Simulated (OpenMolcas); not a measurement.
# Br, step by step

We compute a series of 9 runs (ROHF/cc-pVTZ, CASSCF(7,4)/cc-pVTZ, CASPT2(7,4)/cc-pVTZ, CASPT2[IPEA 0](7,4)/cc-pVTZ, SC-NEVPT2(7,4)/cc-pVTZ, PC-NEVPT2(7,4)/cc-pVTZ, MC-PDFT[tPBE](7,4)/cc-pVTZ, MC-PDFT[ftPBE](7,4)/cc-pVTZ, and more) of Br. 

The results are computed with OpenMolcas 26.06.

## 1. A single-point energy at ROHF/cc-pVTZ (run 1)

struct.xyz

```xyz
1

Br     0.000000     0.000000     0.000000
```

step1.input

```
>>> EXPORT MOLCAS_PRINT=2

&GATEWAY
 BasLib = $CurrDir
 Coord = struct.xyz
 Basis = cc-pVTZ
 Group = NoSym

&SEWARD

&SCF
 UHF
 Spin = 2
 PrOrbitals = 1 1

&RASSCF
 FileOrb = $Project.UnaOrb
 Spin = 2
 Nactel = 1 0 0
 Inactive = 17
 Ras2 = 1
 OutOrbitals = Canonical
 OrbListing = NoCore
```

The basis set cc-pVTZ is read from a file made from the Basis Set Exchange's data (not shown).

Started as:

```
export MOLCAS_MEM=1860
pymolcas step1.input > step1.log
```

What it wrote:

```text
--- Start Module: gateway ---
[...]
--- Stop Module: gateway /rc=_RC_ALL_IS_WELL_ ---
[...]
      Basis functions           43
[...]
--- Start Module: scf ---
[...]
       Convergence after   9 Iterations
[...]
::    Total SCF energy                              -2572.4450854359
[...]
      Total spin, S                                     0.5043406747
[...]
--- Stop Module: scf /rc=_RC_ALL_IS_WELL_ ---
--- Start Module: rasscf ---
[...]
      Number of active orbitals                  1
[...]
      Spin quantum number                      0.5
[...]
      Active orbitals                            1
[...]
      Number of CSFs                             1
[...]
      Number of root(s) required                 1
[...]
      Convergence after  7 iterations
[...]
      printout of CI-coefficients larger than  0.05 for root  1
      energy=   -2572.440214
      conf/sym  1     Coeff  Weight
             1  u   1.00000 1.00000
      Natural orbitals and occupation numbers for root  1
      sym 1:   1.000000
      ************************************************************************************************************************
      *                                                    Final results                                                     *
[...]
::    RASSCF root number  1 Total energy:  -2572.44021423
[...]
      Total electronic charge=   35.000000
      Total            charge=   -0.000000
[...]
      Dipole Moment (debye):
      Origin of the operator (angstrom)=    0.0000    0.0000    0.0000
                   X= -2.8614E-12               Y=  4.7878E-11               Z=  1.4372E-11           Total=  5.0071E-11
      Quadrupole Moment (debye*angstrom):
[...]
--- Stop Module: rasscf /rc=_RC_ALL_IS_WELL_ ---
[...]
```

It took 3.9 s on 1 thread of Intel Xeon Platinum 8259CL at 2.50GHz (Skylake/Cascade Lake), shared host; peak memory 0.38 GiB.

## 2. The Br atom: the energy at CASSCF(7,4)/cc-pVTZ (run 2)

struct.xyz is that of step 1.

step2.inp

```
* Br CASSCF

&GATEWAY
  BasLib = $CurrDir
  Coord = struct.xyz
  Basis = cc-pVTZ
  Group = NoSym

&SEWARD

&RASSCF
  FileOrb = $CurrDir/step1.RasOrb
  Spin = 2
  Nactel = 7 0 0
  Inactive = 14
  Ras2 = 4
  OrbListing = NoCore
  OrbAppear = Compact
```

The basis set cc-pVTZ is read from a file made from the Basis Set Exchange's data (not shown).

Run the same way, it converges to -2572.44021 Eh (log not shown).

Runs 3 to 4 aren't shown in full; the table further down has their settings and results.

## 3. The Br atom: a single-point energy at SC-NEVPT2(7,4)/cc-pVTZ (run 5)

struct.xyz is that of step 2.

step5.input

```
&GATEWAY
 BasLib = $CurrDir
 Coord = struct.xyz
 Basis = cc-pVTZ
 Group = NoSym

&SEWARD

&RASSCF
 FileOrb = $CurrDir/step2.RasOrb
 Spin = 2
 Nactel = 7 0 0
 Inactive = 14
 Ras2 = 4
 OrbListing = NoCore
 OrbAppear = Compact

&CASPT2
 SC-NEVPT2
 Frozen = 9
```

The basis set cc-pVTZ is read from a file made from the Basis Set Exchange's data (not shown).

Started as:

```
export MOLCAS_MEM=1860
pymolcas step5.input > step5.log
```

What it wrote:

```text
--- Start Module: gateway ---
[...]
--- Stop Module: gateway /rc=_RC_ALL_IS_WELL_ ---
[...]
      Basis functions           43
[...]
--- Start Module: rasscf ---
[...]
      Number of active orbitals                  4
[...]
      Spin quantum number                      0.5
[...]
      Active orbitals                            4
[...]
      Number of CSFs                             4
[...]
      Number of root(s) required                 1
[...]
 ###    WARNING: Problems in orbital optimization.                           ###
 ###############################################################################
  Warning: In symmetry  1, orbital p=  15 has diagonal density matrix element D(p,p) close to two. (2 - D(p,p))=  4.440892E-16
[...]
 ###    WARNING: Problems in orbital optimization.                           ###
 ###############################################################################
  Warning: In symmetry  1, orbital p=  15 has diagonal density matrix element D(p,p) close to two. (2 - D(p,p))=  4.440892E-16
[...]
      Convergence after  4 iterations
[...]
      printout of CI-coefficients larger than  0.05 for root  1
      energy=   -2572.440214
      conf/sym  1111     Coeff  Weight
             1  222u   1.00000 1.00000
      Natural orbitals and occupation numbers for root  1
      sym 1:   2.000000   2.000000   2.000000   1.000000
      ************************************************************************************************************************
      *                                                    Final results                                                     *
[...]
::    RASSCF root number  1 Total energy:  -2572.44021423
[...]
      Total electronic charge=   35.000000
      Total            charge=   -0.000000
[...]
      Dipole Moment (debye):
      Origin of the operator (angstrom)=    0.0000    0.0000    0.0000
                   X= -6.2749E-13               Y=  6.0093E-13               Z=  1.4590E-13           Total=  8.8099E-13
      Quadrupole Moment (debye*angstrom):
[...]
--- Stop Module: rasscf /rc=_RC_ALL_IS_WELL_ ---
--- Start Module: caspt2 ---
[...]
 ###    WARNING: User changed nr of frozen orbitals.                         ###
 ###############################################################################
[...]
      E2 (Variational):          -0.1849850600
[...]
      E2 (Variational):          -0.1843212682
      Total energy:           -2572.6245354950
[...]
      Reference weight:           0.95237
[...]
::    SC-NEVPT2 Root  1     Total energy:  -2572.62453549
[...]
--- Stop Module: caspt2 /rc=_RC_ALL_IS_WELL_ ---
[...]
```

Run time: 3 s. Hardware: 1 thread of Intel Xeon Platinum 8259CL at 2.50GHz (Skylake/Cascade Lake), shared host; peak memory 0.38 GiB.

Runs 6 to 8 aren't shown in full; the table further down has their settings and results.

## 4. The Br atom: a single-point energy at MRCI(7,4)/cc-pVTZ (run 9)

struct.xyz is that of step 3.

step9.input

```
&gateway
 baslib = $CurrDir
 coord = struct.xyz
 basis = cc-pVTZ
 group = NoSym

&seward

&rasscf
 fileorb = $CurrDir/step2.RasOrb
 spin = 2
 nactel = 7 0 0
 inactive = 14
 ras2 = 4
 orblisting = NoCore
 orbappear = Compact

&motra
 lumorb
 frozen = 9

&guga
 electrons = 17
 spin = 2
 inactive = 5
 active = 4
 ciall = 1

&mrci
 sdci
```

The basis set cc-pVTZ is read from a file made from the Basis Set Exchange's data (not shown).

Run the same way, it converges to -2572.64599 Eh (log not shown).

## 5. The series

```tsv
run	level	active rule	inactive	energy (Eh)	dipole moment (D) of the reference	wall time
1	ROHF/cc-pVTZ	–	–	-2572.440214	0.00	3.9 s
2	CASSCF(7,4)/cc-pVTZ	full valence	14	-2572.440214	0.00	2.7 s
3	CASPT2(7,4)/cc-pVTZ	full valence	14	-2572.640936	0.00	2.8 s
4	CASPT2[IPEA 0](7,4)/cc-pVTZ	full valence	14	-2572.645434	0.00	2.9 s
5	SC-NEVPT2(7,4)/cc-pVTZ	full valence	14	-2572.624535	0.00	3 s
6	PC-NEVPT2(7,4)/cc-pVTZ	full valence	14	-2572.625199	0.00	3 s
7	MC-PDFT[tPBE](7,4)/cc-pVTZ	full valence	14	-2573.751598	0.00	3 s
8	MC-PDFT[ftPBE](7,4)/cc-pVTZ	full valence	14	-2574.059017	0.00	3 s
9	MRCI(7,4)/cc-pVTZ	full valence	14	-2572.645989	0.00	4.2 s
```

## 6. Outcome

```
                                      quantity           value
                  Br atom, run 9: total energy  -2572.64599 Eh
Br atom, run 9: dipole moment (CASSCF density)          0.00 D
```

What this shows: Below the ROHF energy at the same shape and in the same basis (cc-pVTZ): CASSCF(7,4) +0.0 mEh; CASPT2(7,4) -200.7 mEh; CASPT2[IPEA 0](7,4) -205.2 mEh; SC-NEVPT2(7,4) -184.3 mEh; PC-NEVPT2(7,4) -185.0 mEh; MRCI(7,4) -205.8 mEh. Active-space methods hold only the correlation inside their space unless a perturbation or CI step follows. All runs together took 29 s, the longest 4.2 s.
